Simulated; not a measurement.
Working through vertical energies of changing the electron count of C2H6FNSi, SMILES C[SiH](F)C=N

With the DFT code, driven from Python.

Typed at the interpreter:
```pycon
>>> import dft as az
>>> from ase import Atoms
>>> def energy_of(molecule, charge=0, unpaired=0):
...     calc = (
...         molecule.calculation()
...         .basis(gaussian="def2-SVP")
...         .functional("r2scan")
...     )
...     if charge:
...         calc = calc.charge(charge)
...     if unpaired:
...         calc = calc.spin("collinear", total=unpaired)
...     return calc.run(threads=1).report["free_energy_ev"]
...
>>> atoms = Atoms(["C", "Si", "F", "C", "N", "H", "H", "H", "H", "H", "H"], positions=[
...     [-1.1836, -0.3322, 1.0891],
...     [0.4817, -0.2506, 0.3917],
...     [0.8143, -1.7278, -0.1328],
...     [0.7155, 0.9298, -1.0774],
...     [0.9613, 0.5321, -2.287],
...     [-1.5315, 0.713, 1.4484],
...     [-1.2812, -0.9935, 1.9117],
...     [-1.9163, -0.5727, 0.3067],
...     [1.4493, 0.138, 1.5085],
...     [0.4449, 1.985, -0.851],
...     [1.111, -0.4781, -2.2872],
... ])
>>> system = az.Crystal.molecule_from_ase(atoms)
>>> # total-energy differences at one geometry
>>> parent = energy_of(system, 0, 0)

>>> cation = energy_of(system, 1, 1)
>>> print(f"E(N)   = {parent:.5f} eV")
E(N)   = -14245.76585 eV
>>> print(f"E(N-1) = {cation:.5f} eV  (1 unpaired)")
E(N-1) = -14236.34523 eV  (1 unpaired)
>>> print(f"vertical ionisation energy {cation - parent:.3f} eV")
vertical ionisation energy 9.421 eV
```

At this unrelaxed geometry removing an electron costs 9.42 eV.

Total energies depend on the basis set; only differences at equal settings carry meaning. The geometry is a force-field or estimated start, not a minimum of this method, and the basis set is short of its limit. All parts are taken at fixed geometry, without zero-point energy. At an unrelaxed start these energies can be a whole eV from those at the minimum, and a small affinity can change sign. Finished in 15 s on 1 thread of Intel(R) Xeon(R) Platinum 8375C CPU @ 2.90GHz (Ice Lake), with other jobs on the host, peak memory 0.29 GiB.

(Lines on the test bed's own set-up are left out of the output.)
